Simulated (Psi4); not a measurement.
**BrCl (bromine chloride) at PBE0/def2-TZVPD (sweep point 7)**

Aim: the vertical ionisation energy of BrCl (bromine chloride) at PBE0/def2-TZVPD (sweep point 7), from 2 runs. 

Program for the calculation: Psi4 1.11.

4 further runs of the same task are left out: 4 set aside as unsound or not needed.

## 1. The structure to begin with

BrCl has 2 atoms, charge 0, and is taken as a singlet. SMILES: `ClBr`. The bond length is the measured one.

Bond lengths: Cl1–Br2 2.136 Å.

## 2. A single-point energy at PBE0/def2-TZVPD (sweep point 7)

calc.dat reads:

```
memory 1.6 GB

molecule molecule1 {
  0 1
  Cl     0.00000000     0.00000000     0.00000000
  Br     0.00000000     0.00000000     4.03657783
  units bohr
  symmetry c1
}

set puream true
set scf_type pk
set dft_radial_points 150
set dft_spherical_points 974

energy('pbe0/def2-TZVPD')
```

The run is started by

```
$ psi4 -i calc.dat -o calc.out -n 1
```

calc.out:

```text
[...]
  Running in c1 symmetry.
[...]
  Nuclear repulsion =  147.402087872042841
[...]
  Multiplicity = 1
[...]
  Nalpha       = 26
  Nbeta        = 26
[...]
    Number of basis functions: 103
[...]
   @RKS iter   1: -3033.61263182940456   -1.27700e+00   1.43307e-02 ADIIS/DIIS
[...]
   @RKS iter   8: -3033.89979080508829   -1.25560e-08   2.61939e-07 DIIS
[...]
    Orbital Energies [Eh]
    ---------------------
    Doubly Occupied:
       1A   -483.313984     2A   -101.751241     3A    -62.712453
       4A    -56.487669     5A    -56.482018     6A    -56.482018
       7A     -9.574595     8A     -8.830460     9A     -7.311381
      10A     -7.299073    11A     -7.299073    12A     -6.645714
      13A     -6.627804    14A     -6.627804    15A     -2.730392
      16A     -2.725318    17A     -2.725318    18A     -2.710802
      19A     -2.710802    20A     -0.921119    21A     -0.769668
      22A     -0.465947    23A     -0.404990    24A     -0.404990
      25A     -0.308640    26A     -0.308640
[...]
  @RKS Final Energy: -3033.89979080508829
   => Energetics <=
    Nuclear Repulsion Energy =            147.4020878720428414
    One-Electron Energy =               -4510.4470549374045731
    Two-Electron Energy =                1418.9821090158034167
    DFT Exchange-Correlation Energy =     -89.8369327555301709
    Empirical Dispersion Energy =           0.0000000000000000
    VV10 Nonlocal Energy =                  0.0000000000000000
    Total Energy =                      -3033.8997908050882870
[...]
 Multipole Moments:
 ------------------------------------------------------------------------------------
     Multipole            Electronic (a.u.)      Nuclear  (a.u.)        Total (a.u.)
 ------------------------------------------------------------------------------------
 L = 1.  Multiply by 2.5417464519 to convert [e a0] to [Debye]
 Dipole X            :          0.0000000            0.0000000            0.0000000
 Dipole Y            :          0.0000000            0.0000000            0.0000000
 Dipole Z            :          4.3504874           -4.1717849            0.1787025
 Magnitude           :                                                    0.1787025
[...]
```

Wall time 7.8 s (1 thread of Intel Xeon 6975P-C (Granite Rapids), shared host); peak memory 0.7 GiB.

## 3. The doublet cation at the same level

brcl.inp reads:

```
memory 1600 mb

molecule molecule1 {
  1 2
  Cl     0.00000000     0.00000000     0.00000000
  Br     0.00000000     0.00000000     4.03657783
  units au
  symmetry c1
}

set {
  basis def2-TZVPD
  reference uks
  puream true
  scf_type pk
  dft_radial_points 150
  dft_spherical_points 974
  maxiter 150
}

E, wfn = energy("pbe0", return_wfn=True)
print_variables()
```

The run is started by

```
$ psi4 brcl.inp brcl.out -n 1
```

brcl.out:

```text
[...]
  Running in c1 symmetry.
[...]
  Nuclear repulsion =  147.402087872042841
[...]
  Multiplicity = 2
[...]
  Nalpha       = 26
  Nbeta        = 25
[...]
    Number of basis functions: 103
[...]
   @UKS iter   1: -3033.23835699771325   -9.02724e-01   1.37957e-02 DIIS/ADIIS
[...]
   @UKS iter  10: -3033.49664212660400   -1.42481e-08   4.57525e-07 DIIS
[...]
   @S^2 Observed:                7.543155507E-01
[...]
    Orbital Energies [Eh]
    ---------------------
    Alpha Occupied:
       1A   -483.642842     2A   -102.068487     3A    -63.038577
       4A    -56.812927     5A    -56.812407     6A    -56.806777
       7A     -9.886958     8A     -9.155814     9A     -7.622085
      10A     -7.619563    11A     -7.608397    12A     -6.966822
      13A     -6.963263    14A     -6.947619    15A     -3.055089
      16A     -3.054531    17A     -3.043067    18A     -3.038994
      19A     -3.036251    20A     -1.223048    21A     -1.078562
      22A     -0.755024    23A     -0.713593    24A     -0.685069
      25A     -0.625107    26A     -0.592442
    Alpha Virtual:
[...]
  @UKS Final Energy: -3033.49664212660400
   => Energetics <=
    Nuclear Repulsion Energy =            147.4020878720428414
    One-Electron Energy =               -4494.2032884723812458
    Two-Electron Energy =                1402.8757236780679705
    DFT Exchange-Correlation Energy =     -89.5711652043330986
    Empirical Dispersion Energy =           0.0000000000000000
    VV10 Nonlocal Energy =                  0.0000000000000000
    Total Energy =                      -3033.4966421266035468
[...]
 Multipole Moments:
 ------------------------------------------------------------------------------------
     Multipole            Electronic (a.u.)      Nuclear  (a.u.)        Total (a.u.)
 ------------------------------------------------------------------------------------
 L = 1.  Multiply by 2.5417464519 to convert [e a0] to [Debye]
 Dipole X            :         -0.0000000            0.0000000           -0.0000000
 Dipole Y            :         -0.0000000            0.0000000           -0.0000000
 Dipole Z            :          3.9305477           -4.1717849           -0.2412372
 Magnitude           :                                                    0.2412372
[...]
```

Run time: 12 s. Hardware: 1 thread of Intel Xeon 6975P-C (Granite Rapids), shared host; peak memory 0.7 GiB.

## 4. Outcome

At PBE0/def2-TZVPD (sweep point 7):

| quantity | value |
| --- | --- |
| singlet BrCl: total energy | -3033.89979 Eh |
| singlet BrCl: dipole moment | 0.45 D |
| singlet BrCl: HOMO energy | -8.40 eV |
| singlet BrCl: LUMO energy | -3.42 eV |
| singlet BrCl: HOMO–LUMO gap | 4.98 eV |
| doublet cation: total energy | -3033.49664 Eh |
| doublet cation: HOMO energy (highest over α and β) | -15.87 eV |
| doublet cation: LUMO energy (lowest over α and β) | -13.56 eV |
| doublet cation: ⟨S²⟩ | 0.754 |
| vertical ionisation energy (to the doublet cation) | 10.970 eV |

The vertical ionisation energy comes to 10.97 eV (253 kcal/mol). The negative HOMO energy of the first species, 8.40 eV, lies 2.57 eV below that difference.
